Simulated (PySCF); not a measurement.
# C₅H₆N₂Se: runs on many settings, part 2 of 2

PySCF 2.14.0. Atoms count from 0.

### Step 5. NMR shieldings: PW91/def2-SVP

Job settings and geometry (Å):

```
{"job": {"kind": "nmr", "xc": "PW91", "basis": "def2-SVP", "pop": false}, "charge": 0, "multiplicity": 1}
C      2.719596     0.048876     0.371991
N      1.303369     0.201653     0.377972
C      0.593224    -0.429237    -0.453459
C     -0.849507    -0.288369    -0.462623
C     -1.569667     0.516720     0.465741
C     -2.908951     0.476302     0.245913
Se    -3.272634    -0.625265    -1.197529
N     -1.544364    -0.936477    -1.370561
H      3.030399    -0.271347     1.367830
H      3.084022    -0.667258    -0.377245
H      3.165677     1.028080     0.188968
H      1.002659    -1.112452    -1.209748
H     -1.072419     1.075557     1.236977
H     -3.682081     0.982745     0.793606
```

Method: GIAO PW91/def2-SVP NMR shielding, non-relativistic, gas phase.

Output:

```text
coarse grid: 58304 points
cycle   1  E = -2704.5848778176  dE =  2.657e-01  |g| = 6.033e-01  |ddm| = 4.660e+00
cycle   2  E = -2704.2423924435  dE =  3.425e-01  |g| = 1.247e+00  |ddm| = 2.579e+00
cycle   3  E = -2704.6640319172  dE = -4.216e-01  |g| = 2.325e-01  |ddm| = 1.989e+00
cycle   4  E = -2704.6773300870  dE = -1.330e-02  |g| = 9.913e-02  |ddm| = 3.513e-01
cycle   5  E = -2704.6795188061  dE = -2.189e-03  |g| = 3.717e-02  |ddm| = 1.454e-01
cycle   6  E = -2704.6799018300  dE = -3.830e-04  |g| = 1.469e-02  |ddm| = 5.743e-02
cycle   7  E = -2704.6799379303  dE = -3.610e-05  |g| = 8.074e-03  |ddm| = 1.866e-02
cycle   8  E = -2704.6799536163  dE = -1.569e-05  |g| = 1.558e-03  |ddm| = 9.801e-03
cycle   9  E = -2704.6799541677  dE = -5.514e-07  |g| = 7.055e-04  |ddm| = 2.372e-03
final grid: 123336 points
cycle  10  E = -2704.6799437366  dE =  9.541e-07  |g| = 2.012e-03  |ddm| = 3.240e-03
cycle  11  E = -2704.6799352957  dE =  8.441e-06  |g| = 5.951e-03  |ddm| = 8.723e-03
cycle  12  E = -2704.6799447885  dE = -9.493e-06  |g| = 4.863e-04  |ddm| = 6.511e-03
cycle  13  E = -2704.6799448504  dE = -6.194e-08  |g| = 7.829e-05  |ddm| = 5.615e-04
cycle  14  E = -2704.6799448518  dE = -1.383e-09  |g| = 1.637e-05  |ddm| = 9.580e-05
cycle  15  E = -2704.6799448519  dE = -6.185e-11  |g| = 3.020e-06  |ddm| = 2.021e-05
converged SCF energy = -2704.6799448519

GIAO shielding tensors (ppm)
atom      isotropic    diamagn.    paramagn.     s11        s22        s33       span
  0 C      141.672     246.501    -104.829    115.607    129.672    179.739     64.132
  1 N      -86.724     322.913    -409.636   -453.937    -65.949    259.716    713.653
  2 C       40.228     258.095    -217.868    -40.293     58.264    102.713    143.007
  3 C       27.909     257.197    -229.288    -28.968     10.093    102.602    131.569
  4 C       70.298     251.986    -181.688     -1.791     58.551    154.134    155.925
  5 C       40.186     254.445    -214.259    -53.708     29.738    144.527    198.235
  6 Se     833.554    2997.157   -2163.602    465.894    880.032   1154.737    688.842
  7 N      -78.705     317.486    -396.191   -334.380   -114.872    213.136    547.516
  8 H       27.606      28.407      -0.800     24.834     26.828     31.158      6.324
  9 H       28.478      29.058      -0.580     26.306     27.250     31.877      5.572
 10 H       27.629      28.353      -0.724     25.025     26.662     31.200      6.175
 11 H       23.358      33.313      -9.955     21.938     22.225     25.909      3.971
 12 H       23.577      34.592     -11.015     19.524     23.292     27.915      8.391
 13 H       23.294      30.404      -7.110     20.207     21.965     27.709      7.502
```

Run time: 30 s. Hardware: 1 thread of Arm Neoverse V1, shared host; peak memory 0.9 GiB.

The references, computed at this level on geometries of the same kind, shield at (ppm): 1H TMS 31.69, 13C TMS 191.3, 15N NH3 269.9. Their shielding less the atom's gives the shift. The references are single molecules in the gas phase, so shifts against H2O, NH3, PH3, H3PO4 or CFCl3 are not on the usual liquid scales and can be off by tens of ppm. Atoms listed in one row are averaged.

```
      atoms                                           environment  σ (ppm)  δ (ppm)
         C3   substituted aromatic carbon next to a ring nitrogen     27.9    163.4
         C5                 aromatic CH next to the ring selenium     40.2    151.1
         C2                                            C=N carbon     40.2    151.1
         C4                                           aromatic CH     70.3    121.0
         C0                             methyl carbon bonded to N    141.7     49.7
        H13  hydrogen on an aromatic CH next to the ring selenium    23.29     8.39
        H11                              hydrogen on a C=N carbon    23.36     8.33
        H12                            hydrogen on an aromatic CH    23.58     8.11
H8, H9, H10               hydrogen on a methyl carbon bonded to N    27.90     3.78
         N1                                        imine nitrogen    -86.7    356.7
         N7                    pyridine-type nitrogen of an azole    -78.7    348.6
        Se6         selenium bonded to C, N, in a 5-membered ring      834        –
```

Ring of atoms C3, C4, C5, Se6, N7: NICS(0) -11.1, NICS(1) -10.4, NICS(1)zz -24.7 ppm (means of both faces).

### Step 6. NMR shieldings: PBE/6-311G**

Settings changed since step 5:

```diff
@@ -1,2 +1,2 @@
-{"job": {"kind": "nmr", "xc": "PW91", "basis": "def2-SVP", "pop": false}, "charge": 0, "multiplicity": 1}
+{"job": {"kind": "nmr", "xc": "PBE", "basis": "6-311G**", "pop": true}, "charge": 0, "multiplicity": 1}
 C      2.719596     0.048876     0.371991
```

Level: GIAO PBE/6-311G** NMR shielding, non-relativistic, gas phase.

Output:

```text
coarse grid: 58304 points
cycle   1  E = -2704.3142391490  dE = -1.609e+00  |g| = 2.140e+00  |ddm| = 3.605e+00
cycle   2  E = -2703.8161853570  dE =  4.981e-01  |g| = 1.885e+00  |ddm| = 2.464e+00
cycle   3  E = -2703.8142353916  dE =  1.950e-03  |g| = 1.508e+00  |ddm| = 3.011e+00
cycle   4  E = -2704.4081046974  dE = -5.939e-01  |g| = 4.441e-01  |ddm| = 1.829e+00
cycle   5  E = -2704.4511466122  dE = -4.304e-02  |g| = 2.240e-01  |ddm| = 5.797e-01
cycle   6  E = -2704.4587099705  dE = -7.563e-03  |g| = 1.472e-01  |ddm| = 2.910e-01
cycle   7  E = -2704.4636492962  dE = -4.939e-03  |g| = 7.178e-02  |ddm| = 1.649e-01
cycle   8  E = -2704.4647616361  dE = -1.112e-03  |g| = 1.296e-02  |ddm| = 6.396e-02
cycle   9  E = -2704.4648026944  dE = -4.106e-05  |g| = 3.125e-03  |ddm| = 1.306e-02
cycle  10  E = -2704.4648045376  dE = -1.843e-06  |g| = 1.479e-03  |ddm| = 3.159e-03
final grid: 123336 points
cycle  11  E = -2704.4648581732  dE =  2.799e-06  |g| = 3.672e-03  |ddm| = 4.303e-03
cycle  12  E = -2704.4648367424  dE =  2.143e-05  |g| = 9.972e-03  |ddm| = 1.077e-02
cycle  13  E = -2704.4648613656  dE = -2.462e-05  |g| = 8.618e-04  |ddm| = 8.172e-03
cycle  14  E = -2704.4648615511  dE = -1.855e-07  |g| = 2.012e-04  |ddm| = 8.186e-04
cycle  15  E = -2704.4648615602  dE = -9.034e-09  |g| = 4.352e-05  |ddm| = 1.900e-04
cycle  16  E = -2704.4648615606  dE = -4.611e-10  |g| = 8.197e-06  |ddm| = 4.526e-05
converged SCF energy = -2704.4648615606

GIAO shielding tensors (ppm)
atom      isotropic    diamagn.    paramagn.     s11        s22        s33       span
  0 C      133.689     245.367    -111.679    106.899    118.298    175.869     68.970
  1 N     -110.682     325.246    -435.928   -498.449    -84.304    250.707    749.156
  2 C       27.964     253.723    -225.759    -60.416     55.223     89.084    149.500
  3 C       15.591     254.448    -238.856    -45.935      2.142     90.566    136.501
  4 C       58.452     253.970    -195.518    -18.876     47.583    146.648    165.524
  5 C       28.971     256.551    -227.579    -68.619     19.835    135.699    204.318
  6 Se     727.222    2999.298   -2272.076    320.497    799.669   1061.500    741.003
  7 N      -95.165     320.069    -415.234   -358.735   -130.872    204.111    562.847
  8 H       27.720      28.602      -0.883     24.884     26.969     31.306      6.423
  9 H       28.538      29.019      -0.482     26.386     27.227     32.000      5.615
 10 H       27.741      28.558      -0.817     25.068     26.799     31.355      6.287
 11 H       23.323      31.507      -8.184     21.803     22.321     25.846      4.044
 12 H       23.759      32.825      -9.067     19.875     23.328     28.072      8.197
 13 H       23.335      29.463      -6.128     20.322     22.094     27.590      7.268
```

Run time: 50 s. Hardware: 1 thread of Arm Neoverse V1, shared host; peak memory 0.99 GiB.

This run: δ C3 170.9, C2 158.5, C5 157.5, C4 128.0, H11 8.70, H13 8.69 ppm.

### Step 7. Run by run: electronic excitations

Excitations and ground-state properties, with basis size and wall time:

```
               run  lowest singlet (eV)  brightest (eV)      f  gap (eV)  α (Å³)  μ (D)  functions  time
    PBE0/def2-SVPD                 4.30            6.71  0.350      5.45   15.39   0.99        229  52 s
BHandHLYP/6-311G**                 4.78            7.28  0.512      7.35   13.38   1.06        206  49 s
```

### Step 8. Run by run: NMR shifts

Shifts (ppm) of some atoms, chosen among heavy atoms and hydrogens apart, with basis size and wall time:

```
          run     C3     C2     C4   H13   H11     N1     N7  functions  time
PW91/def2-SVP  163.4  151.1  121.0  8.39  8.33  356.7  348.6        160  30 s
 PBE/6-311G**  170.9  158.5  128.0  8.69  8.70  385.5  370.0        206  50 s
```

### Step 9. What came out

The summary covers parts 1 to 2.

```
                                                              quantity                                 value
                                       lowest singlet (PBE0/def2-SVPD)           4.30 eV (289 nm), f = 0.000
                              brightest single state of those computed          state 12, 6.71 eV, f = 0.350
                   largest coupling of the table (wB97X-D/aug-cc-pVDZ)              1J(C,H) C5–H13, 182.0 Hz
                                13C shifts against TMS (PW91/def2-SVP)  163.4, 151.1, 151.1, 121.0, 49.7 ppm
1H shifts against TMS (PW91/def2-SVP, means over atoms taken as alike)            8.39, 8.33, 8.11, 3.78 ppm
                                15N shifts against NH3 (PW91/def2-SVP)                      356.7, 348.6 ppm
                                      shieldings of Se (PW91/def2-SVP)                         Se6 833.6 ppm
                                           range of the lowest singlet                       4.30 to 4.78 eV
                                              range of the shift of N1                    356.7 to 385.5 ppm
```

What this shows: Single values in the summary come from the first run of each kind that ended normally (PBE0/def2-SVPD; wB97X-D/aug-cc-pVDZ; PW91/def2-SVP), which need not be the best level. The first singlet state (HOMO−1→LUMO 0.91) lies at 4.30 eV and is dark; of the 12 states computed, the strongest absorption comes from state 12 at 6.71 eV (the last computed, so partners may be missing). Of the pairs tabulated at wB97X-D/aug-cc-pVDZ, C5–H13 couples most strongly (182.0 Hz; Fermi contact 181.3 Hz). Couplings across rotatable bonds belong to this one conformer; where others are populated, the observed values are averages. NICS(1)zz of -25 ppm above the planar ring from C3 marks a diatropic (aromatic) ring current. The lowest singlet runs from 4.30 eV (PBE0/def2-SVPD) to 4.78 eV (BHandHLYP/6-311G**), while the orbital gap spans 5.45 to 7.35 eV. The lowest state need not be the same one in every run. Among the atoms with a shift in every run: Across the 2 runs the shift of N1 moves most, between 356.7 (PW91/def2-SVP) and 385.5 ppm (PBE/6-311G**). Spin-orbit coupling is left out, which matters for shieldings and couplings at and beside the heavy atoms. Couplings from bases without tight functions are rough.
